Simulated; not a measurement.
**H7NO2Si2: molecular dynamics**

The plan is to follow the molecule's vibrations and see whether its bonds hold. The start is relaxed first. Runs: 150 steps of 0.5 fs under a Langevin thermostat at 200 K; 150 steps of 0.5 fs under a Langevin thermostat, set from 1000 K to 250 K by a schedule. SMILES of the start: N[Si@H](O)O[SiH3].

Method: RKS B3LYP-D4/6-31G*.

## Step 1: The starting structure

Bond lengths: Si1–O2 1.680 Å, O2–Si3 1.680 Å, Si3–H4 1.460 Å, Si3–H5 1.460 Å, Si3–H6 1.460 Å, Si1–H7 1.460 Å, Si1–N8 1.819 Å, N8–H9 1.060 Å, N8–H10 1.060 Å, Si1–O11 1.679 Å, O11–H12 1.010 Å. Angles (14 of 17 angles, heavy atoms first): Si1–O2–Si3 125.0°, O2–Si1–N8 109.5°, O2–Si1–O11 109.5°, N8–Si1–O11 109.5°, O2–Si1–H7 109.5°, H7–Si1–N8 109.5°, H7–Si1–O11 109.5°, O2–Si3–H4 109.5°, O2–Si3–H5 109.5°, O2–Si3–H6 109.5°, Si1–N8–H9 120.0°, Si1–N8–H10 120.0°, Si1–O11–H12 109.5°, H4–Si3–H5 109.4°.

As a file:

```xyz
12

Si    0.0000    0.0000    0.0000
O     0.0000    0.0000    1.6800
Si   -1.3147   -0.4067    2.6436
H    -2.2390   -1.2403    1.8804
H    -0.8506   -1.1432    3.8157
H    -1.9987    0.8095    3.0733
H     1.3768    0.0000   -0.4862
N    -0.8572    1.4851   -0.6061
H    -1.8773    1.4300   -0.8888
H    -0.3367    2.4058   -0.6766
O    -0.7913   -1.3709   -0.5594
H    -1.2459   -1.8365    0.2129
```

## Step 2: Preparing the start

The input, input.yaml:

```yaml
crystal:
  periodic: [false, false, false]
  atoms:
    - { symbol: Si, position_ang: [0.0, 0.0, 0.0] }
    - { symbol: O, position_ang: [0.0, 0.0, 1.68] }
    - { symbol: Si, position_ang: [-1.3147, -0.4067, 2.6436] }
    - { symbol: H, position_ang: [-2.239, -1.2403, 1.8804] }
    - { symbol: H, position_ang: [-0.8506, -1.1432, 3.8157] }
    - { symbol: H, position_ang: [-1.9987, 0.8095, 3.0733] }
    - { symbol: H, position_ang: [1.3768, 0.0, -0.4862] }
    - { symbol: "N", position_ang: [-0.8572, 1.4851, -0.6061] }
    - { symbol: H, position_ang: [-1.8773, 1.43, -0.8888] }
    - { symbol: H, position_ang: [-0.3367, 2.4058, -0.6766] }
    - { symbol: O, position_ang: [-0.7913, -1.3709, -0.5594] }
    - { symbol: H, position_ang: [-1.2459, -1.8365, 0.2129] }
basis:
  gaussian: { orbitals: "6-31G*" }
hamiltonian:
  xc: b3lyp
  dispersion: d4
relax:
  f_tol: 0.02
  max_steps: 40
output:
  orbitals: {}
```

Launch:

```
dft run input.yaml --threads 2 --pin off --max-ram 3072MiB --backend cpu --events-out ev --progress --plain --runs-dir out
```

Output (excerpt; [...] marks lines left out):

```text
Warning: RAYON_NUM_THREADS=2 ignored (pool sized by the plan → 2); use --threads N
[...]
Functional definition: B3LYP
[...]
1019 factors; integrals over basis functions are off by at most 5.2e-4 eV
[...]
mean field -21456.81950745 eV, -788.5235729442 hartree, gradient 3.6e-5 eV, S^2 0.000000; 0 other end points of the search recorded, 0 dependent functions left out
[...]
reference -21456.81977705 eV, -788.5235828520 hartree; 29, 29 occupied and 68, 68 virtual orbitals, 1019 factors
relax step   1: F+E_penalty+E_count = -21457.25456143 eV  Δ(F+E_penalty+E_count) = +0.000e0 eV  max|allowed force component| = 1.992e0 eV/Å  Δτ_max = 0.0000 Å  (26 SCF iters, accepted)
[...]
relax step   4: F+E_penalty+E_count = -21457.74077320 eV  Δ(F+E_penalty+E_count) = -3.375e-2 eV  max|allowed force component| = 5.016e-1 eV/Å  Δτ_max = 0.2000 Å  (27 SCF iters, accepted)
[...]
relax step   7: F+E_penalty+E_count = -21457.80778103 eV  Δ(F+E_penalty+E_count) = -2.294e-2 eV  max|allowed force component| = 1.424e-1 eV/Å  Δτ_max = 0.2000 Å  (27 SCF iters, accepted)
[...]
relax step  10: F+E_penalty+E_count = -21457.81680447 eV  Δ(F+E_penalty+E_count) = -5.159e-3 eV  max|allowed force component| = 5.084e-2 eV/Å  Δτ_max = 0.1000 Å  (28 SCF iters, accepted)
[...]
relax step  13: F+E_penalty+E_count = -21457.82660409 eV  Δ(F+E_penalty+E_count) = -2.001e-3 eV  max|allowed force component| = 1.524e-1 eV/Å  Δτ_max = 0.1031 Å  (28 SCF iters, accepted)
[...]
relax step  14: F+E_penalty+E_count = -21457.82844761 eV  Δ(F+E_penalty+E_count) = -1.844e-3 eV  max|allowed force component| = 1.573e-1 eV/Å  Δτ_max = 0.1033 Å  (28 SCF iters, accepted)
[...]
1019 factors; integrals over basis functions are off by at most 7.4e-4 eV
mean field -21457.39991012 eV, -788.5449023488 hartree, gradient 1.7e-5 eV, S^2 0.000000; 0 other end points of the search recorded, 0 dependent functions left out
[...]
reference -21457.40018454 eV, -788.5449124338 hartree; 29, 29 occupied and 68, 68 virtual orbitals, 1019 factors
```

## Step 3: The log goes on: start relaxed

The log, continued (excerpt; [...] marks lines left out):

```text
relax step  15: F+E_penalty+E_count = -21457.82997539 eV  Δ(F+E_penalty+E_count) = -1.528e-3 eV  max|allowed force component| = 8.038e-2 eV/Å  Δτ_max = 0.0224 Å  (23 SCF iters, accepted)
[...]
relax step  18: F+E_penalty+E_count = -21457.83222291 eV  Δ(F+E_penalty+E_count) = -6.476e-4 eV  max|allowed force component| = 4.775e-2 eV/Å  Δτ_max = 0.0502 Å  (28 SCF iters, accepted)
[...]
relax step  21: F+E_penalty+E_count = -21457.83335328 eV  Δ(F+E_penalty+E_count) = -3.427e-4 eV  max|allowed force component| = 4.506e-2 eV/Å  Δτ_max = 0.0339 Å  (28 SCF iters, accepted)
[...]
relax step  24: F+E_penalty+E_count = -21457.83399373 eV  Δ(F+E_penalty+E_count) = -1.295e-4 eV  max|allowed force component| = 4.333e-2 eV/Å  Δτ_max = 0.0099 Å  (23 SCF iters, accepted)
[...]
Atom 2 at    -1.352411    -0.236576     2.782099 Å, force     0.000617    -0.002776     0.001189 eV/Å
Atom 3 at    -2.806569    -0.143565     2.480951 Å, force    -0.000484     0.000366     0.000510 eV/Å
Atom 4 at    -1.151168    -1.244966     3.853900 Å, force    -0.000410     0.000780     0.000201 eV/Å
Atom 5 at    -0.884225     1.088068     3.271184 Å, force     0.000559    -0.000130    -0.000288 eV/Å
Atom 6 at     1.261465     0.420844     0.008845 Å, force     0.000715     0.000528     0.000581 eV/Å
Atom 7 at    -1.140999     1.260333    -0.385841 Å, force    -0.000395     0.006942    -0.002245 eV/Å
Atom 8 at    -2.053768     1.128100    -0.803291 Å, force    -0.000991    -0.002084     0.001070 eV/Å
Atom 9 at    -0.730030     2.143868    -0.656687 Å, force     0.000232     0.002134     0.001135 eV/Å
Atom 10 at    -0.363635    -1.286572    -1.130682 Å, force     0.003172    -0.001453     0.001415 eV/Å
Atom 11 at    -0.289931    -2.181273    -0.768778 Å, force    -0.000057     0.000627    -0.001309 eV/Å
Dipole moment:    -0.111256     0.118209    -0.049554 e Å
```

Run time: 2.5 min. Hardware: 2 threads of Intel Xeon Platinum 8259CL at 2.50GHz (Skylake/Cascade Lake), shared host; peak memory 0.24 GiB.

The steps of the relaxation:

| step | energy from step 1 (eV) | largest force component (eV/Å) |
| --- | --- | --- |
| 1 | 0.0000 | 1.9925 |
| 2 | -0.3582 | 0.9341 |
| 3 | -0.4525 | 0.3842 |
| 4 | -0.4862 | 0.5016 |
| 5 | -0.5194 | 0.2362 |
| 6 | -0.5303 | 0.7222 |
| 7 | -0.5532 | 0.1424 |
| 8x | -0.5471 | 0.4669 |
| 9 | -0.5571 | 0.0431 |
| 10 | -0.5622 | 0.0508 |
| 11 | -0.5670 | 0.1134 |
| 12 | -0.5700 | 0.1471 |
| 13 | -0.5720 | 0.1524 |
| 14 | -0.5739 | 0.1573 |
| 15 | -0.5754 | 0.0804 |
| 16 | -0.5757 | 0.1230 |
| 17 | -0.5770 | 0.0599 |
| 18 | -0.5777 | 0.0477 |
| 19 | -0.5781 | 0.0950 |
| 20 | -0.5784 | 0.0422 |
| 21 | -0.5788 | 0.0451 |
| 22 | -0.5791 | 0.0317 |
| 23 | -0.5793 | 0.0574 |
| 24 | -0.5794 | 0.0433 |
| 25 | -0.5797 | 0.0347 |
| 26 | -0.5798 | 0.0095 |

Step 1 is the start. 1 step was tried and not accepted (8; marked x where the table lists them).

After: Bond lengths: Si1–O2 1.658 Å, O2–Si3 1.659 Å, Si3–H4 1.488 Å, Si3–H5 1.485 Å, Si3–H6 1.488 Å, Si1–H7 1.481 Å, Si1–N8 1.714 Å, N8–H9 1.012 Å, N8–H10 1.011 Å, Si1–O11 1.659 Å, O11–H12 0.968 Å. Angles (14 of 17 angles, heavy atoms first): Si1–O2–Si3 134.6°, O2–Si1–N8 112.0°, O2–Si1–O11 106.0°, N8–Si1–O11 110.2°, O2–Si1–H7 108.6°, H7–Si1–N8 107.2°, H7–Si1–O11 112.9°, O2–Si3–H4 111.4°, O2–Si3–H5 107.5°, O2–Si3–H6 111.6°, Si1–N8–H9 121.1°, Si1–N8–H10 120.0°, Si1–O11–H12 114.4°, H4–Si3–H5 108.7°.

## Step 4: Run 1

150 steps of 0.5 fs under a Langevin thermostat at 200 K, from the relaxed start.

The input, input.yaml:

```yaml
crystal:
  periodic: [false, false, false]
  atoms:
    - { symbol: Si, position_ang: [-0.133189, -0.076508, -0.020056] }
    - { symbol: O, position_ang: [-0.490139, -0.738953, 1.457155] }
    - { symbol: Si, position_ang: [-1.352411, -0.236576, 2.782099] }
    - { symbol: H, position_ang: [-2.806569, -0.143565, 2.480951] }
    - { symbol: H, position_ang: [-1.151168, -1.244966, 3.8539] }
    - { symbol: H, position_ang: [-0.884225, 1.088068, 3.271184] }
    - { symbol: H, position_ang: [1.261465, 0.420844, 0.008845] }
    - { symbol: "N", position_ang: [-1.140999, 1.260333, -0.385841] }
    - { symbol: H, position_ang: [-2.053768, 1.1281, -0.803291] }
    - { symbol: H, position_ang: [-0.73003, 2.143868, -0.656687] }
    - { symbol: O, position_ang: [-0.363635, -1.286572, -1.130682] }
    - { symbol: H, position_ang: [-0.289931, -2.181273, -0.768778] }
basis:
  gaussian: { orbitals: "6-31G*" }
hamiltonian:
  xc: b3lyp
  dispersion: d4
md:
  timestep: 0.5
  n_steps: 150
  ensemble: nvt_langevin
  temperature: 200.0
  initial_velocities: maxwell_boltzmann
  seed: 399148
  friction: 0.02
```

Launch:

```
dft run input.yaml --threads 2 --pin off --max-ram 3072MiB --backend cpu --events-out ev --progress --plain --runs-dir out
```

Output (excerpt; [...] marks lines left out):

```text
Warning: RAYON_NUM_THREADS=2 ignored (pool sized by the plan → 2); use --threads N
[...]
[... 1 set-up line as earlier in the session ...]
[...]
1019 factors; integrals over basis functions are off by at most 7.5e-4 eV
[...]
mean field -21457.40691597 eV, -788.5451598091 hartree, gradient 8.5e-5 eV, S^2 0.000000; 0 other end points of the search recorded, 0 dependent functions left out
[...]
reference -21457.40719291 eV, -788.5451699866 hartree; 29, 29 occupied and 68, 68 virtual orbitals, 1019 factors
md step     0: t =     0.00 fs  T =   183.3 K  F+E_penalty+E_count = -21457.83432126 eV  E_kin = 0.284372 eV  (24 SCF iters)
[...]
md step    18: t =     9.00 fs  T =   144.8 K  F+E_penalty+E_count = -21457.70667348 eV  E_kin = 0.224654 eV  (29 SCF iters, 3 dispersion substeps)
[...]
md step    36: t =    18.00 fs  T =   141.2 K  F+E_penalty+E_count = -21457.72456786 eV  E_kin = 0.219070 eV  (30 SCF iters, 3 dispersion substeps)
[...]
md step    54: t =    27.00 fs  T =   122.4 K  F+E_penalty+E_count = -21457.68248640 eV  E_kin = 0.189807 eV  (30 SCF iters, 3 dispersion substeps)
[...]
md step    72: t =    36.00 fs  T =   139.5 K  F+E_penalty+E_count = -21457.68184362 eV  E_kin = 0.216426 eV  (31 SCF iters, 3 dispersion substeps)
md step    73: t =    36.50 fs  T =   141.2 K  F+E_penalty+E_count = -21457.68267546 eV  E_kin = 0.219016 eV  (24 SCF iters, 3 dispersion substeps)
md step    74: t =    37.00 fs  T =   138.1 K  F+E_penalty+E_count = -21457.67987012 eV  E_kin = 0.214151 eV  (24 SCF iters, 3 dispersion substeps)
```

## Step 5: The output, continued: dynamics from the start

Output, continued (excerpt; [...] marks lines left out):

```text
md step    75: t =    37.50 fs  T =   139.1 K  F+E_penalty+E_count = -21457.67526593 eV  E_kin = 0.215808 eV  (24 SCF iters, 3 dispersion substeps)
[...]
md step    94: t =    47.00 fs  T =   156.8 K  F+E_penalty+E_count = -21457.65794378 eV  E_kin = 0.243240 eV  (24 SCF iters, 3 dispersion substeps)
[...]
md step   113: t =    56.50 fs  T =   187.4 K  F+E_penalty+E_count = -21457.59459575 eV  E_kin = 0.290675 eV  (27 SCF iters, 3 dispersion substeps)
[...]
md step   132: t =    66.00 fs  T =   200.4 K  F+E_penalty+E_count = -21457.63124482 eV  E_kin = 0.310781 eV  (27 SCF iters, 3 dispersion substeps)
[...]
md step   149: t =    74.50 fs  T =   161.0 K  F+E_penalty+E_count = -21457.56211576 eV  E_kin = 0.249691 eV  (28 SCF iters, 3 dispersion substeps)
[...]
Atom 2 at    -1.364191    -0.181433     2.690750 Å, force    -0.004516     0.051739    -0.084825 eV/Å
Atom 3 at    -2.789407    -0.171511     2.383089 Å, force    -0.630984     0.140550    -0.058877 eV/Å
Atom 4 at    -1.254220    -1.131052     3.856196 Å, force     0.350448     0.307241    -0.258353 eV/Å
Atom 5 at    -0.967721     1.237397     3.033974 Å, force     0.032449    -0.431760     0.098096 eV/Å
Atom 6 at     1.471459     0.267037     0.177379 Å, force    -1.015106    -0.409355    -0.499420 eV/Å
Atom 7 at    -0.995337     1.206927    -0.534800 Å, force     0.313576    -0.321776    -0.086746 eV/Å
Atom 8 at    -1.479215     1.154294    -1.409099 Å, force    -0.378081     0.276909    -0.421336 eV/Å
Atom 9 at    -0.954864     2.131103    -0.125517 Å, force     0.098619    -0.134309    -0.108735 eV/Å
Atom 10 at    -0.216838    -1.259303    -1.314528 Å, force    -0.148176     0.807488    -0.279116 eV/Å
Atom 11 at     0.047800    -2.162704    -1.160897 Å, force     0.181847    -0.542599     0.246817 eV/Å
Dipole moment:     0.052161     0.093655    -0.159051 e Å
```

Wall time 13 min (2 threads of Intel Xeon Platinum 8259CL at 2.50GHz (Skylake/Cascade Lake), shared host); peak memory 0.24 GiB.

## Step 6: The trajectory

One step in 6; energies are changes from step 0:

| time (fs) | T (K) | potential energy change (meV/atom) |
| --- | --- | --- |
| 0.0 | 183 | 0.0 |
| 3.0 | 143 | 6.9 |
| 6.0 | 151 | 9.9 |
| 9.0 | 145 | 10.6 |
| 12.0 | 100 | 14.7 |
| 15.0 | 118 | 10.8 |
| 18.0 | 141 | 9.1 |
| 21.0 | 130 | 11.3 |
| 24.0 | 119 | 13.0 |
| 27.0 | 122 | 12.7 |
| 30.0 | 115 | 15.4 |
| 33.0 | 129 | 14.4 |
| 36.0 | 140 | 12.7 |
| 39.0 | 135 | 13.6 |
| 42.0 | 158 | 13.5 |
| 45.0 | 165 | 13.1 |
| 48.0 | 151 | 15.4 |
| 51.0 | 150 | 19.5 |
| 54.0 | 178 | 19.6 |
| 57.0 | 181 | 20.1 |
| 60.0 | 191 | 17.4 |
| 63.0 | 196 | 15.9 |
| 66.0 | 200 | 16.9 |
| 69.0 | 147 | 22.2 |
| 72.0 | 149 | 21.0 |
| 75.0 | 161 | 23.3 |

time (fs), T (K) and a bar:
```
      0.0        183 ########################
      3.5        157 ###############
      6.5        149 #############
     10.0        110 #
     13.0        127 ######
     16.5        125 #####
     19.5        155 ###############
     23.0        140 ##########
     26.0        120 ####
     29.5        108 
     32.5        132 #######
     36.0        140 ##########
     39.0        135 ########
     42.5        154 ###############
     45.5        163 #################
     49.0        162 #################
     52.0        165 ##################
     55.5        196 ############################
     58.5        189 ##########################
     62.0        204 ##############################
     65.0        200 #############################
     68.5        145 ############
     71.5        155 ###############
     75.0        161 ################
```

## Step 7: Positions and forces

Extended XYZ, with forces in eV/Å:

```xyz
12
time_fs=9.5 T=130 dE=0.1510
Si   -0.107   -0.092   -0.028   -0.497    1.558    1.573
O    -0.485   -0.734    1.477    0.083   -0.030   -0.394
Si   -1.376   -0.233    2.772   -0.327    1.012    0.299
H    -2.845   -0.033    2.505    0.347   -0.061   -0.197
H    -1.315   -1.166    3.895    0.184   -0.599    0.150
H    -0.836    1.053    3.347   -0.114   -0.188   -0.287
H     1.267    0.431    0.063    0.202   -0.046   -0.034
N    -1.123    1.244   -0.430    0.441   -0.785    0.441
H    -1.995    1.141   -0.909   -0.452   -0.116   -0.233
H    -0.729    2.151   -0.550    0.267    0.633   -0.080
O    -0.360   -1.244   -1.114    0.278   -2.227   -1.043
H    -0.021   -2.146   -0.898   -0.412    0.848   -0.194
12
time_fs=19.0 T=143 dE=0.1187
Si   -0.103   -0.075   -0.016    0.126   -0.108    0.239
O    -0.485   -0.723    1.470   -0.077    0.233    0.300
Si   -1.398   -0.212    2.778    0.637   -0.714    0.066
H    -2.765    0.055    2.367   -0.673   -0.017   -0.123
H    -1.360   -1.252    3.887   -0.017    0.265   -0.577
H    -0.882    1.026    3.368    0.259    0.388    0.101
H     1.314    0.413    0.042   -0.291   -0.103    0.060
N    -1.100    1.226   -0.471    0.050   -0.002    0.319
H    -1.925    1.156   -1.035   -0.339   -0.221   -0.185
H    -0.694    2.135   -0.526    0.219    0.623   -0.035
O    -0.341   -1.256   -1.145    0.550   -0.715   -0.023
H     0.172   -2.072   -0.965   -0.445    0.372   -0.141
12
time_fs=28.0 T=111 dE=0.1688
Si   -0.101   -0.061   -0.007   -0.363   -0.710   -1.427
O    -0.488   -0.690    1.465    0.023    0.100    0.309
Si   -1.408   -0.204    2.771   -0.217    0.391   -0.516
H    -2.831    0.071    2.277    0.596   -0.251    0.496
H    -1.304   -1.307    3.774   -0.196    0.210   -0.083
H    -0.869    1.085    3.364   -0.172   -0.446   -0.129
H     1.274    0.474    0.020    0.201   -0.132    0.204
N    -1.105    1.232   -0.524    0.211   -0.591    0.595
H    -1.827    1.078   -1.199   -0.396    0.012   -0.307
H    -0.740    2.163   -0.525    0.099    0.494   -0.115
O    -0.328   -1.276   -1.189    0.656    0.277    0.983
H     0.153   -2.119   -1.025   -0.441    0.647   -0.009
12
time_fs=37.5 T=139 dE=0.1591
Si   -0.086   -0.075   -0.023   -0.218    0.134   -0.359
O    -0.500   -0.668    1.471    0.509   -0.068   -0.888
Si   -1.401   -0.184    2.746   -0.660    0.382    0.109
H    -2.821    0.042    2.422   -0.252    0.054   -0.235
H    -1.381   -1.283    3.680    0.149   -0.561    0.712
H    -0.942    1.071    3.379    0.282    0.101    0.028
H     1.271    0.494    0.111    0.258   -0.326    0.030
N    -1.089    1.216   -0.540   -0.092   -0.244    0.218
H    -1.646    1.067   -1.359   -0.443   -0.145   -0.364
H    -0.789    2.173   -0.500    0.251    0.307    0.144
O    -0.309   -1.236   -1.212    0.477   -0.235    0.594
H     0.038   -2.137   -1.045   -0.262    0.600    0.011
12
time_fs=47.0 T=157 dE=0.1764
Si   -0.076   -0.091   -0.053    1.192    0.270    0.570
O    -0.473   -0.647    1.442   -0.765   -0.021    0.457
Si   -1.415   -0.171    2.737    0.491   -0.547    0.119
H    -2.847    0.098    2.477   -0.105   -0.051   -0.276
H    -1.327   -1.325    3.694   -0.055    0.345   -0.056
H    -0.868    1.075    3.343    0.052   -0.044    0.019
H     1.380    0.253    0.179   -0.442    0.086   -0.348
N    -1.056    1.187   -0.577    0.180   -0.217    0.707
H    -1.591    1.096   -1.407   -0.485   -0.029   -0.787
H    -0.784    2.119   -0.373    0.087    0.978    0.075
O    -0.281   -1.194   -1.234    0.021   -1.528   -0.444
H    -0.046   -2.133   -1.066   -0.169    0.757   -0.036
12
time_fs=56.0 T=202 dE=0.2354
Si   -0.042   -0.111   -0.071    0.152    0.011   -0.607
O    -0.494   -0.656    1.401   -0.750   -0.181    0.842
Si   -1.410   -0.172    2.728    0.809    0.487   -0.627
H    -2.872    0.114    2.414    0.609   -0.272    0.178
H    -1.156   -1.210    3.743   -0.400   -0.226    0.152
H    -0.741    1.070    3.271   -0.435   -0.144   -0.122
H     1.421    0.086    0.071   -0.006    0.421    0.021
N    -1.040    1.183   -0.582    0.493   -0.568    0.670
H    -1.557    1.114   -1.430   -0.277    0.014   -0.622
H    -0.842    2.110   -0.294    0.012    1.001    0.117
O    -0.261   -1.205   -1.293   -0.057   -1.018    0.326
H    -0.053   -2.120   -1.009   -0.152    0.475   -0.330
12
time_fs=65.5 T=220 dE=0.1955
Si    0.000   -0.131   -0.094   -1.594    0.614   -0.493
O    -0.543   -0.681    1.376    0.612   -0.453   -0.394
Si   -1.383   -0.185    2.706   -0.124   -0.025   -0.278
H    -2.821   -0.042    2.411   -0.229    0.050   -0.046
H    -1.269   -1.185    3.796    0.179   -0.011    0.026
H    -0.850    1.128    3.105    0.055    0.229    0.294
H     1.409    0.205    0.006    0.560    0.041    0.253
N    -1.022    1.199   -0.560    0.562   -0.535    0.378
H    -1.467    1.125   -1.447   -0.405   -0.136   -0.764
H    -1.018    2.157   -0.254    0.298    0.077    0.293
O    -0.240   -1.242   -1.338    0.165    0.309    0.967
H    -0.022   -2.130   -1.014   -0.079   -0.159   -0.235
12
time_fs=75.0 T=161 dE=0.2797
Si   -0.004   -0.129   -0.136    0.448    0.294    2.189
O    -0.548   -0.724    1.363    0.752   -0.039   -0.737
Si   -1.364   -0.181    2.691   -0.004    0.052   -0.085
H    -2.789   -0.172    2.383   -0.631    0.141   -0.059
H    -1.254   -1.131    3.856    0.350    0.307   -0.258
H    -0.968    1.237    3.034    0.032   -0.432    0.098
H     1.472    0.267    0.177   -1.015   -0.409   -0.499
N    -0.995    1.207   -0.535    0.314   -0.322   -0.087
H    -1.479    1.154   -1.409   -0.378    0.277   -0.421
H    -0.955    2.131   -0.126    0.099   -0.134   -0.109
O    -0.217   -1.259   -1.315   -0.148    0.807   -0.279
H     0.048   -2.163   -1.161    0.182   -0.543    0.247
```

On run 1: Against a set 200 K the second half averages 168 K with a spread of 21 K; 18 meV/atom has gone into potential energy, and a thermostat that acts over some 50 fs has not made it up in 75 fs. The bonds all hold.

## Step 8: Run 2

150 steps of 0.5 fs under a Langevin thermostat, set from 1000 K to 250 K by a schedule, from the relaxed start.

input.yaml, as its differences from that of step 4:

```diff
@@ -24,5 +24,8 @@
   ensemble: nvt_langevin
-  temperature: 200.0
+  temperature: 1000.0
   initial_velocities: maxwell_boltzmann
-  seed: 399148
-  friction: 0.02
+  seed: 770179
+  friction: 0.001
+  temperature_schedule:
+    - { n_steps: 37, end_temperature: 1000.0 }
+    - { n_steps: 113, end_temperature: 250.0 }
```

Launch:

```
dft run input.yaml --threads 2 --pin off --max-ram 3072MiB --backend cpu --events-out ev --progress --plain --runs-dir out
```

Output (excerpt; [...] marks lines left out):

```text
Warning: RAYON_NUM_THREADS=2 ignored (pool sized by the plan → 2); use --threads N
[...]
[... 1 set-up line as earlier in the session ...]
[...]
1019 factors; integrals over basis functions are off by at most 7.5e-4 eV
[...]
mean field -21457.40691597 eV, -788.5451598091 hartree, gradient 8.5e-5 eV, S^2 0.000000; 0 other end points of the search recorded, 0 dependent functions left out
[...]
reference -21457.40719291 eV, -788.5451699866 hartree; 29, 29 occupied and 68, 68 virtual orbitals, 1019 factors
md step     0: t =     0.00 fs  T =   916.7 K (target 1000.0 K)  F+E_penalty+E_count = -21457.83432126 eV  E_kin = 1.421860 eV  (24 SCF iters)
[...]
md step    18: t =     9.00 fs  T =   346.6 K (target 1000.0 K)  F+E_penalty+E_count = -21456.91213654 eV  E_kin = 0.537567 eV  (30 SCF iters, 3 dispersion substeps)
[...]
md step    36: t =    18.00 fs  T =   507.5 K (target 1000.0 K)  F+E_penalty+E_count = -21457.10729169 eV  E_kin = 0.787206 eV  (31 SCF iters, 3 dispersion substeps)
[...]
md step    54: t =    27.00 fs  T =   433.7 K (target 890.5 K)  F+E_penalty+E_count = -21457.00827419 eV  E_kin = 0.672782 eV  (27 SCF iters, 3 dispersion substeps)
[...]
md step    72: t =    36.00 fs  T =   601.7 K (target 771.0 K)  F+E_penalty+E_count = -21457.25636892 eV  E_kin = 0.933293 eV  (27 SCF iters, 3 dispersion substeps)
md step    73: t =    36.50 fs  T =   622.9 K (target 764.4 K)  F+E_penalty+E_count = -21457.29359737 eV  E_kin = 0.966197 eV  (27 SCF iters, 3 dispersion substeps)
md step    74: t =    37.00 fs  T =   643.0 K (target 757.7 K)  F+E_penalty+E_count = -21457.32704604 eV  E_kin = 0.997439 eV  (29 SCF iters, 3 dispersion substeps)
```

[end of part 1 of 2]
